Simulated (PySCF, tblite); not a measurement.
# C₆H₉O radical: changes of charge, part 3 of 4

tblite 0.8.0 and PySCF 2.14.0. Atoms count from 0. Earlier steps stand in the parts before.

## 12. Single point (C6H9O+ (triplet)): wB97X-D3(BJ)/ma-def2-SVP

Geometry: GFN2-xTB, that of another charge or spin state.

The job: settings as JSON, then the geometry in Å.

```
{"job": {"kind": "sp", "xc": "wB97X", "basis": "ma-def2-SVP", "d3": "d3bj", "grid": 2}, "charge": 1, "multiplicity": 3}
O      2.704776     1.100562    -1.082734
C      2.151793     0.471287    -0.074739
C      0.690722     0.171455    -0.119189
C     -0.160562     0.498128    -1.097772
C     -1.546602     0.022427    -0.821228
C     -1.498976    -0.389764     0.659987
C     -0.007283    -0.595594     0.972469
H      2.696380    -0.489903     0.126527
H      2.369889     1.009175     0.887107
H      0.112385     1.022241    -1.996318
H     -1.776177    -0.830501    -1.467608
H     -2.295564     0.789504    -1.022234
H     -2.087576    -1.283102     0.859452
H     -1.894525     0.418944     1.275285
H      0.261234    -0.243918     1.969235
H      0.264887    -1.653052     0.908939
```

Log:

```text
coarse grid: 13184 points
cycle   1  E = -308.5396107320  dE =  1.768e+00  |g| = 5.446e-01  |ddm| = 4.117e+00
cycle   2  E = -308.3576946590  dE =  1.819e-01  |g| = 9.134e-01  |ddm| = 2.391e+00
cycle   3  E = -308.7175307268  dE = -3.598e-01  |g| = 8.774e-02  |ddm| = 1.349e+00
cycle   4  E = -308.7261006630  dE = -8.570e-03  |g| = 4.744e-02  |ddm| = 2.415e-01
cycle   5  E = -308.7293246755  dE = -3.224e-03  |g| = 1.794e-02  |ddm| = 1.218e-01
cycle   6  E = -308.7305241053  dE = -1.199e-03  |g| = 8.989e-03  |ddm| = 8.215e-02
cycle   7  E = -308.7308407331  dE = -3.166e-04  |g| = 5.586e-03  |ddm| = 3.902e-02
cycle   8  E = -308.7310227154  dE = -1.820e-04  |g| = 3.895e-03  |ddm| = 3.210e-02
cycle   9  E = -308.7311712730  dE = -1.486e-04  |g| = 2.775e-03  |ddm| = 3.481e-02
cycle  10  E = -308.7312629958  dE = -9.172e-05  |g| = 2.381e-03  |ddm| = 2.690e-02
cycle  11  E = -308.7313204804  dE = -5.748e-05  |g| = 2.205e-03  |ddm| = 1.883e-02
cycle  12  E = -308.7313804882  dE = -6.001e-05  |g| = 2.065e-03  |ddm| = 2.104e-02
cycle  13  E = -308.7314591389  dE = -7.865e-05  |g| = 1.913e-03  |ddm| = 2.817e-02
cycle  14  E = -308.7315665437  dE = -1.074e-04  |g| = 1.631e-03  |ddm| = 4.442e-02
cycle  15  E = -308.7316962584  dE = -1.297e-04  |g| = 1.311e-03  |ddm| = 6.988e-02
cycle  16  E = -308.7317247882  dE = -2.853e-05  |g| = 9.923e-04  |ddm| = 2.038e-02
cycle  17  E = -308.7317855259  dE = -6.074e-05  |g| = 9.578e-04  |ddm| = 7.564e-02
cycle  18  E = -308.7317898582  dE = -4.332e-06  |g| = 2.698e-04  |ddm| = 1.230e-02
final grid: 126808 points
cycle  19  E = -308.7787375866  dE = -2.421e-05  |g| = 2.692e-03  |ddm| = 6.033e-02
cycle  20  E = -308.7787385554  dE = -9.688e-07  |g| = 2.481e-03  |ddm| = 7.491e-03
cycle  21  E = -308.7787409818  dE = -2.426e-06  |g| = 2.172e-04  |ddm| = 3.659e-03
cycle  22  E = -308.7787411069  dE = -1.251e-07  |g| = 1.724e-04  |ddm| = 8.954e-04
cycle  23  E = -308.7787411914  dE = -8.451e-08  |g| = 1.389e-04  |ddm| = 4.327e-04
cycle  24  E = -308.7787413759  dE = -1.844e-07  |g| = 1.311e-04  |ddm| = 9.256e-04
cycle  25  E = -308.7787417487  dE = -3.728e-07  |g| = 1.171e-04  |ddm| = 2.046e-03
cycle  26  E = -308.7787425624  dE = -8.138e-07  |g| = 7.887e-05  |ddm| = 5.991e-03
cycle  27  E = -308.7787429334  dE = -3.710e-07  |g| = 4.280e-05  |ddm| = 5.193e-03
cycle  28  E = -308.7787430051  dE = -7.165e-08  |g| = 2.210e-05  |ddm| = 2.612e-03
cycle  29  E = -308.7787430119  dE = -6.783e-09  |g| = 1.132e-05  |ddm| = 7.497e-04
converged SCF energy = -308.7787430119
```

Wall time 78 s (1 thread of Intel Xeon at 2.50GHz, shared host); peak memory 0.65 GiB.

## 13. Optimising the geometry with GFN2-xTB

This step treats C₆H₉O+ (triplet).

The job: settings as JSON, then the geometry in Å.

```
{"job": {"kind": "relax", "xc": "GFN2-xTB", "basis": "xTB"}, "charge": 1, "multiplicity": 3}
O      2.721000     1.094400    -1.088000
C      2.141100     0.479900    -0.097800
C      0.708200     0.163800    -0.116000
C     -0.163100     0.512700    -1.118400
C     -1.549800     0.018600    -0.809900
C     -1.510000    -0.391500     0.651200
C     -0.006900    -0.589800     0.961500
H      2.707800    -0.480900     0.131600
H      2.378900     1.002300     0.885900
H      0.103000     1.019600    -1.991000
H     -1.783100    -0.834500    -1.474500
H     -2.304000     0.782800    -1.022400
H     -2.098700    -1.280800     0.876100
H     -1.887100     0.417000     1.266400
H      0.253800    -0.227000     1.969700
H      0.258500    -1.651100     0.929900
```

Log:

```text
step      E/eV     max force
  0    -568.59295    2.020
  1    -568.67080    1.166
  2    -568.68578    0.258
  3    -568.69184    0.254
  4    -568.69965    0.273
  5    -568.70297    0.157
  6    -568.70445    0.075
  7    -568.70547    0.088
  8    -568.70659    0.101
  9    -568.70764    0.090
 10    -568.70864    0.074
 11    -568.70960    0.079
 12    -568.71057    0.087
 13    -568.71149    0.072
 14    -568.71238    0.075
 15    -568.71334    0.078
 16    -568.71439    0.102
 17    -568.71544    0.093
 18    -568.71634    0.073
 19    -568.71713    0.068
 20    -568.71792    0.084
 21    -568.71871    0.099
 22    -568.71943    0.066
 23    -568.72006    0.063
 24    -568.72072    0.065
 25    -568.72151    0.097
 26    -568.72236    0.090
 27    -568.72309    0.066
 28    -568.72360    0.052
 29    -568.72405    0.070
 30    -568.72457    0.089
 31    -568.72519    0.072
 32    -568.72586    0.064
 33    -568.72652    0.059
 34    -568.72726    0.077
 35    -568.72817    0.091
 36    -568.72930    0.076
 37    -568.73049    0.086
 38    -568.73150    0.078
 39    -568.73220    0.062
 40    -568.73273    0.050
 41    -568.73312    0.053
 42    -568.73333    0.063
 43    -568.73362    0.050
 44    -568.73381    0.033
 45    -568.73399    0.030
 46    -568.73418    0.033
 47    -568.73432    0.030
 48    -568.73442    0.028
 49    -568.73453    0.026
 50    -568.73470    0.032
 51    -568.73491    0.032
 52    -568.73507    0.031
 53    -568.73516    0.026
 54    -568.73523    0.022
 55    -568.73532    0.024
 56    -568.73541    0.025
 57    -568.73549    0.026
 58    -568.73555    0.026
 59    -568.73562    0.022
 60    -568.73571    0.019
 61    -568.73579    0.017
 62    -568.73584    0.016
 63    -568.73587    0.015
 64    -568.73590    0.011
 65    -568.73593    0.009
```

The steps of the relaxation: (not every step is listed)

```
step  energy from step 0 (eV)  largest force (eV/Å)
   0                   0.0000                2.0198
   1                  -0.0779                1.1656
   2                  -0.0928                0.2579
   3                  -0.0989                0.2536
   4                  -0.1067                0.2728
   5                  -0.1100                0.1569
   6                  -0.1115                0.0748
   7                  -0.1125                0.0885
   8                  -0.1136                0.1009
  13                  -0.1185                0.0721
  18                  -0.1234                0.0735
  23                  -0.1271                0.0630
  28                  -0.1307                0.0516
  33                  -0.1336                0.0592
  38                  -0.1386                0.0779
  43                  -0.1407                0.0499
  48                  -0.1415                0.0278
  53                  -0.1422                0.0259
  58                  -0.1426                0.0262
  60                  -0.1428                0.0190
  61                  -0.1428                0.0169
  62                  -0.1429                0.0164
  63                  -0.1429                0.0154
  64                  -0.1430                0.0114
  65                  -0.1430                0.0091
```

Distances of close pairs at the start and the end, largest changes first:

```
 bond  before (Å)  after (Å)  change (Å)
C1–C2       1.467      1.509      +0.041
C3–C4       1.504      1.464      -0.040
C3–H9       1.044      1.077      +0.034
C5–C6       1.548      1.530      -0.017
C2–C6       1.497      1.482      -0.015
C1–H7       1.139      1.125      -0.014
C1–H8       1.139      1.126      -0.013
C2–C3       1.373      1.363      -0.010
```

The next job starts from the end point, and lists it.

## 14. Harmonic vibrations with GFN2-xTB

The job: settings as JSON, then the geometry in Å.

```
{"job": {"kind": "ir", "xc": "GFN2-xTB", "basis": "xTB"}, "charge": 1, "multiplicity": 3}
O      2.660013     0.929133    -1.197920
C      2.180983     0.411936    -0.113990
C      0.694285     0.156681    -0.090134
C     -0.153798     0.480692    -1.106853
C     -1.534479     0.111370    -0.789306
C     -1.491541    -0.509533     0.605980
C     -0.022939    -0.487483     1.034888
H      2.709545    -0.546110     0.147538
H      2.441488     1.046801     0.778923
H      0.148058     0.951797    -2.027599
H     -1.940911    -0.569618    -1.550475
H     -2.202331     0.981266    -0.856264
H     -1.892601    -1.525721     0.604492
H     -2.115537     0.050244     1.307479
H      0.129432     0.050902     1.977541
H      0.359936    -1.496582     1.230058
```

Log:

```text
mode    cm-1     km/mol
  1      34.5     30.77
  2      81.1      3.07
  3     190.5      8.18
  4     195.9     10.62
  5     390.2      5.94
  6     420.9      6.82
  7     600.5     43.09
  8     629.1      6.78
  9     685.0    143.50
 10     690.4      1.74
 11     709.9      6.21
 12     821.7      3.78
 13     876.2    147.48
 14     905.9      4.00
 15     935.8    175.64
 16     944.9    104.66
 17     971.0     29.57
 18    1016.0     12.36
 19    1025.3      1.32
 20    1055.6      2.12
 21    1098.5      0.77
 22    1103.0      3.41
 23    1129.0     28.96
 24    1183.0      3.81
 25    1216.9      7.24
 26    1247.7    111.16
 27    1267.8    310.38
 28    1281.1     17.13
 29    1306.6     21.40
 30    1333.4    183.36
 31    1357.6     51.46
 32    1409.6    289.98
 33    1500.9     37.08
 34    2518.7     14.60
 35    2600.2     47.60
 36    2860.4     24.45
 37    2896.1      6.40
 38    2915.0     74.91
 39    2938.4     34.46
 40    2953.5     12.36
 41    2982.9     90.74
 42    3122.1     13.25
ZPE 331.383  H(298)-E 353.484  G(298)-E 246.157 kJ/mol  S 359.98 J/(mol K)
```

Which atoms move in the most intense modes:

```
cm⁻¹  km/mol                                 atoms
 685   143.5                    H13 19 %, H12 15 %
 876   147.5             C1 31 %, C6 26 %, C3 20 %
 936   175.6                      H8 34 %, H7 14 %
 945   104.7           H7 28 %, H14 21 %, H15 16 %
1248   111.2  C5 21 %, H12 15 %, H13 13 %, C4 12 %
1268   310.4                      O0 26 %, C1 21 %
1333   183.4                    H11 40 %, H10 39 %
1410   290.0                    H12 41 %, H13 40 %
```

## 15. Single point (C₆H₉O radical): wB97X-D3(BJ)/ma-def2-SVP

Geometry: GFN2-xTB, that of another charge or spin state.

The job, as its differences from that of step 14:

```diff
@@ -1,2 +1,2 @@
-{"job": {"kind": "ir", "xc": "GFN2-xTB", "basis": "xTB"}, "charge": 1, "multiplicity": 3}
+{"job": {"kind": "sp", "xc": "wB97X", "basis": "ma-def2-SVP", "d3": "d3bj", "grid": 2}, "charge": 0, "multiplicity": 2}
 O      2.660013     0.929133    -1.197920
```

Log:

```text
coarse grid: 13184 points
cycle   1  E = -308.7703137966  dE =  1.576e+00  |g| = 6.712e-01  |ddm| = 4.186e+00
cycle   2  E = -307.5891672774  dE =  1.181e+00  |g| = 1.637e+00  |ddm| = 1.406e+01
cycle   3  E = -308.9925668756  dE = -1.403e+00  |g| = 1.371e-01  |ddm| = 1.262e+01
cycle   4  E = -309.0165761998  dE = -2.401e-02  |g| = 1.257e-01  |ddm| = 5.598e-01
cycle   5  E = -309.0277883684  dE = -1.121e-02  |g| = 1.077e-01  |ddm| = 2.390e-01
cycle   6  E = -309.0377078852  dE = -9.920e-03  |g| = 1.016e-01  |ddm| = 3.017e-01
cycle   7  E = -309.0487254964  dE = -1.102e-02  |g| = 7.330e-02  |ddm| = 3.677e-01
cycle   8  E = -309.0576275495  dE = -8.902e-03  |g| = 1.647e-02  |ddm| = 5.165e-01
cycle   9  E = -309.0581383102  dE = -5.108e-04  |g| = 7.422e-03  |ddm| = 4.978e-02
cycle  10  E = -309.0582700291  dE = -1.317e-04  |g| = 4.592e-03  |ddm| = 2.345e-02
cycle  11  E = -309.0584020597  dE = -1.320e-04  |g| = 2.329e-03  |ddm| = 3.359e-02
cycle  12  E = -309.0584290780  dE = -2.702e-05  |g| = 1.452e-03  |ddm| = 1.591e-02
cycle  13  E = -309.0584396366  dE = -1.056e-05  |g| = 1.102e-03  |ddm| = 7.733e-03
cycle  14  E = -309.0584454124  dE = -5.776e-06  |g| = 6.285e-04  |ddm| = 6.418e-03
final grid: 126808 points
cycle  15  E = -309.1045899910  dE = -2.370e-05  |g| = 3.006e-03  |ddm| = 5.455e-02
cycle  16  E = -309.1045912891  dE = -1.298e-06  |g| = 2.932e-03  |ddm| = 8.357e-03
cycle  17  E = -309.1045949028  dE = -3.614e-06  |g| = 4.097e-04  |ddm| = 4.370e-03
cycle  18  E = -309.1045955544  dE = -6.516e-07  |g| = 3.658e-04  |ddm| = 1.498e-03
cycle  19  E = -309.1045960452  dE = -4.908e-07  |g| = 3.181e-04  |ddm| = 1.075e-03
cycle  20  E = -309.1045975220  dE = -1.477e-06  |g| = 2.715e-04  |ddm| = 3.558e-03
cycle  21  E = -309.1045985966  dE = -1.075e-06  |g| = 2.448e-04  |ddm| = 3.000e-03
cycle  22  E = -309.1045995940  dE = -9.974e-07  |g| = 2.255e-04  |ddm| = 3.013e-03
cycle  23  E = -309.1046011410  dE = -1.547e-06  |g| = 1.940e-04  |ddm| = 5.248e-03
cycle  24  E = -309.1046033561  dE = -2.215e-06  |g| = 1.366e-04  |ddm| = 1.012e-02
cycle  25  E = -309.1046044249  dE = -1.069e-06  |g| = 8.030e-05  |ddm| = 8.460e-03
cycle  26  E = -309.1046047277  dE = -3.028e-07  |g| = 5.599e-05  |ddm| = 5.329e-03
cycle  27  E = -309.1046047696  dE = -4.192e-08  |g| = 1.996e-05  |ddm| = 1.848e-03
cycle  28  E = -309.1046047749  dE = -5.270e-09  |g| = 1.008e-05  |ddm| = 8.004e-04
converged SCF energy = -309.1046047749
```

Run time: 83 s. Hardware: 1 thread of Intel Xeon at 2.50GHz, shared host; peak memory 0.65 GiB.

## 16. Single point (C6H9O+ (triplet)): wB97X-D3(BJ)/ma-def2-SVP

Geometry: GFN2-xTB.

The job, as its differences from that of step 15:

```diff
@@ -1,2 +1,2 @@
-{"job": {"kind": "sp", "xc": "wB97X", "basis": "ma-def2-SVP", "d3": "d3bj", "grid": 2}, "charge": 0, "multiplicity": 2}
+{"job": {"kind": "sp", "xc": "wB97X", "basis": "ma-def2-SVP", "d3": "d3bj", "grid": 2}, "charge": 1, "multiplicity": 3}
 O      2.660013     0.929133    -1.197920
```

Log:

```text
coarse grid: 13184 points
cycle   1  E = -308.5283257449  dE =  1.818e+00  |g| = 5.634e-01  |ddm| = 4.172e+00
cycle   2  E = -308.2790074993  dE =  2.493e-01  |g| = 9.996e-01  |ddm| = 2.396e+00
cycle   3  E = -308.7175376677  dE = -4.385e-01  |g| = 9.471e-02  |ddm| = 1.421e+00
cycle   4  E = -308.7274056930  dE = -9.868e-03  |g| = 5.193e-02  |ddm| = 2.413e-01
cycle   5  E = -308.7312580888  dE = -3.852e-03  |g| = 1.993e-02  |ddm| = 1.270e-01
cycle   6  E = -308.7328003690  dE = -1.542e-03  |g| = 1.091e-02  |ddm| = 8.694e-02
cycle   7  E = -308.7332775426  dE = -4.772e-04  |g| = 7.780e-03  |ddm| = 4.235e-02
cycle   8  E = -308.7336543435  dE = -3.768e-04  |g| = 5.982e-03  |ddm| = 4.465e-02
cycle   9  E = -308.7340420467  dE = -3.877e-04  |g| = 4.902e-03  |ddm| = 5.589e-02
cycle  10  E = -308.7343179146  dE = -2.759e-04  |g| = 4.563e-03  |ddm| = 4.409e-02
cycle  11  E = -308.7345567285  dE = -2.388e-04  |g| = 4.372e-03  |ddm| = 3.942e-02
cycle  12  E = -308.7349091478  dE = -3.524e-04  |g| = 4.099e-03  |ddm| = 6.182e-02
cycle  13  E = -308.7355211526  dE = -6.120e-04  |g| = 3.592e-03  |ddm| = 1.169e-01
cycle  14  E = -308.7358935692  dE = -3.724e-04  |g| = 3.111e-03  |ddm| = 8.766e-02
cycle  15  E = -308.7360517716  dE = -1.582e-04  |g| = 2.533e-03  |ddm| = 4.331e-02
cycle  16  E = -308.7364448705  dE = -3.931e-04  |g| = 5.400e-03  |ddm| = 2.073e-01
cycle  17  E = -308.7364424524  dE =  2.418e-06  |g| = 5.716e-03  |ddm| = 2.309e-03
cycle  18  E = -308.7364587850  dE = -1.633e-05  |g| = 4.627e-03  |ddm| = 1.232e-02
cycle  19  E = -308.7364644137  dE = -5.629e-06  |g| = 2.099e-03  |ddm| = 1.924e-02
final grid: 126808 points
cycle  20  E = -308.7825961389  dE = -2.755e-05  |g| = 2.818e-03  |ddm| = 5.539e-02
cycle  21  E = -308.7825990111  dE = -2.872e-06  |g| = 2.465e-03  |ddm| = 8.506e-03
cycle  22  E = -308.7826020669  dE = -3.056e-06  |g| = 5.215e-04  |ddm| = 3.657e-03
cycle  23  E = -308.7826034358  dE = -1.369e-06  |g| = 4.490e-04  |ddm| = 2.197e-03
cycle  24  E = -308.7826045060  dE = -1.070e-06  |g| = 4.077e-04  |ddm| = 1.715e-03
cycle  25  E = -308.7826074039  dE = -2.898e-06  |g| = 3.514e-04  |ddm| = 5.283e-03
cycle  26  E = -308.7826097462  dE = -2.342e-06  |g| = 3.155e-04  |ddm| = 4.981e-03
cycle  27  E = -308.7826122644  dE = -2.518e-06  |g| = 2.727e-04  |ddm| = 6.299e-03
cycle  28  E = -308.7826153320  dE = -3.068e-06  |g| = 1.941e-04  |ddm| = 9.991e-03
cycle  29  E = -308.7826169851  dE = -1.653e-06  |g| = 1.171e-04  |ddm| = 9.172e-03
cycle  30  E = -308.7826174840  dE = -4.988e-07  |g| = 4.971e-05  |ddm| = 6.518e-03
cycle  31  E = -308.7826175148  dE = -3.086e-08  |g| = 2.365e-05  |ddm| = 1.457e-03
cycle  32  E = -308.7826175180  dE = -3.193e-09  |g| = 1.198e-05  |ddm| = 4.545e-04
converged SCF energy = -308.7826175180
```

Wall time 84 s (1 thread of Intel Xeon at 2.50GHz, shared host); peak memory 0.69 GiB.

## 17. Single point (C₆H₉O+ (triplet)): wB97X-D3(BJ)/ma-def2-SVP in acetonitrile

Geometry: GFN2-xTB.

The job, as its differences from that of step 16:

```diff
@@ -1,2 +1,2 @@
-{"job": {"kind": "sp", "xc": "wB97X", "basis": "ma-def2-SVP", "d3": "d3bj", "grid": 2}, "charge": 1, "multiplicity": 3}
+{"job": {"kind": "sp", "xc": "wB97X", "basis": "ma-def2-SVP", "d3": "d3bj", "grid": 2, "solvent": "acetonitrile"}, "charge": 1, "multiplicity": 3}
 O      2.660013     0.929133    -1.197920
```

Log:

```text
final grid: 126808 points
cycle   1  E = -308.8757969096  dE = -1.608e-03  |g| = 2.163e-02  |ddm| = 4.696e-01
cycle   2  E = -308.8759651948  dE = -1.683e-04  |g| = 1.729e-02  |ddm| = 1.005e-01
cycle   3  E = -308.8761000312  dE = -1.348e-04  |g| = 3.196e-03  |ddm| = 2.827e-02
cycle   4  E = -308.8761158069  dE = -1.578e-05  |g| = 1.230e-03  |ddm| = 1.788e-02
cycle   5  E = -308.8761183657  dE = -2.559e-06  |g| = 5.094e-04  |ddm| = 4.961e-03
cycle   6  E = -308.8761190695  dE = -7.038e-07  |g| = 1.843e-04  |ddm| = 2.310e-03
cycle   7  E = -308.8761191859  dE = -1.165e-07  |g| = 9.812e-05  |ddm| = 8.461e-04
cycle   8  E = -308.8761192262  dE = -4.022e-08  |g| = 7.345e-05  |ddm| = 3.873e-04
cycle   9  E = -308.8761192716  dE = -4.543e-08  |g| = 6.557e-05  |ddm| = 4.322e-04
cycle  10  E = -308.8761193254  dE = -5.380e-08  |g| = 5.947e-05  |ddm| = 5.497e-04
cycle  11  E = -308.8761193823  dE = -5.697e-08  |g| = 5.357e-05  |ddm| = 6.555e-04
cycle  12  E = -308.8761194659  dE = -8.356e-08  |g| = 4.376e-05  |ddm| = 1.158e-03
cycle  13  E = -308.8761195633  dE = -9.742e-08  |g| = 2.517e-05  |ddm| = 2.053e-03
cycle  14  E = -308.8761195883  dE = -2.496e-08  |g| = 1.357e-05  |ddm| = 1.159e-03
cycle  15  E = -308.8761195921  dE = -3.784e-09  |g| = 6.443e-06  |ddm| = 4.705e-04
converged SCF energy = -308.8761195921
```

Wall time 70 s (1 thread of Intel Xeon at 2.50GHz, shared host); peak memory 0.79 GiB.

## 18. Single point (C₆H₉O−): wB97X-D3(BJ)/ma-def2-SVP

Geometry: GFN2-xTB, that of another charge or spin state.

The job: settings as JSON, then the geometry in Å.

```
{"job": {"kind": "sp", "xc": "wB97X", "basis": "ma-def2-SVP", "d3": "d3bj", "grid": 2}, "charge": -1, "multiplicity": 1}
O      2.704776     1.100562    -1.082734
C      2.151793     0.471287    -0.074739
C      0.690722     0.171455    -0.119189
C     -0.160562     0.498128    -1.097772
C     -1.546602     0.022427    -0.821228
C     -1.498976    -0.389764     0.659987
C     -0.007283    -0.595594     0.972469
H      2.696380    -0.489903     0.126527
H      2.369889     1.009175     0.887107
H      0.112385     1.022241    -1.996318
H     -1.776177    -0.830501    -1.467608
H     -2.295564     0.789504    -1.022234
H     -2.087576    -1.283102     0.859452
H     -1.894525     0.418944     1.275285
H      0.261234    -0.243918     1.969235
H      0.264887    -1.653052     0.908939
```

Log:

```text
coarse grid: 13184 points
cycle   1  E = -308.9242099666  dE =  1.383e+00  |g| = 9.228e-01  |ddm| = 5.890e+00
cycle   2  E = -304.5460565723  dE =  4.378e+00  |g| = 2.895e+00  |ddm| = 4.152e+03
cycle   3  E = -309.0664027040  dE = -4.520e+00  |g| = 4.290e-01  |ddm| = 4.150e+03
cycle   4  E = -309.1098824653  dE = -4.348e-02  |g| = 2.424e-01  |ddm| = 1.923e+00
cycle   5  E = -309.1236845660  dE = -1.380e-02  |g| = 5.204e-02  |ddm| = 1.344e+00
cycle   6  E = -309.1245193933  dE = -8.348e-04  |g| = 2.477e-02  |ddm| = 5.917e-01
cycle   7  E = -309.1246696760  dE = -1.503e-04  |g| = 5.953e-03  |ddm| = 1.918e-01
cycle   8  E = -309.1246807241  dE = -1.105e-05  |g| = 2.163e-03  |ddm| = 8.213e-02
cycle   9  E = -309.1246823894  dE = -1.665e-06  |g| = 7.852e-04  |ddm| = 3.164e-02
final grid: 126808 points
cycle  10  E = -309.1718232417  dE = -2.299e-05  |g| = 5.993e-03  |ddm| = 1.130e-01
cycle  11  E = -309.1718203651  dE =  2.877e-06  |g| = 7.415e-03  |ddm| = 6.294e-02
cycle  12  E = -309.1718304863  dE = -1.012e-05  |g| = 3.920e-04  |ddm| = 4.561e-02
cycle  13  E = -309.1718305283  dE = -4.198e-08  |g| = 2.003e-04  |ddm| = 2.359e-03
cycle  14  E = -309.1718305430  dE = -1.467e-08  |g| = 4.591e-05  |ddm| = 2.479e-03
cycle  15  E = -309.1718305441  dE = -1.116e-09  |g| = 2.102e-05  |ddm| = 8.292e-04
converged SCF energy = -309.1718305441
```

Run time: 30 s. Hardware: 1 thread of Intel Xeon at 2.50GHz, shared host; peak memory 0.65 GiB.

[end of part 3 of 4]
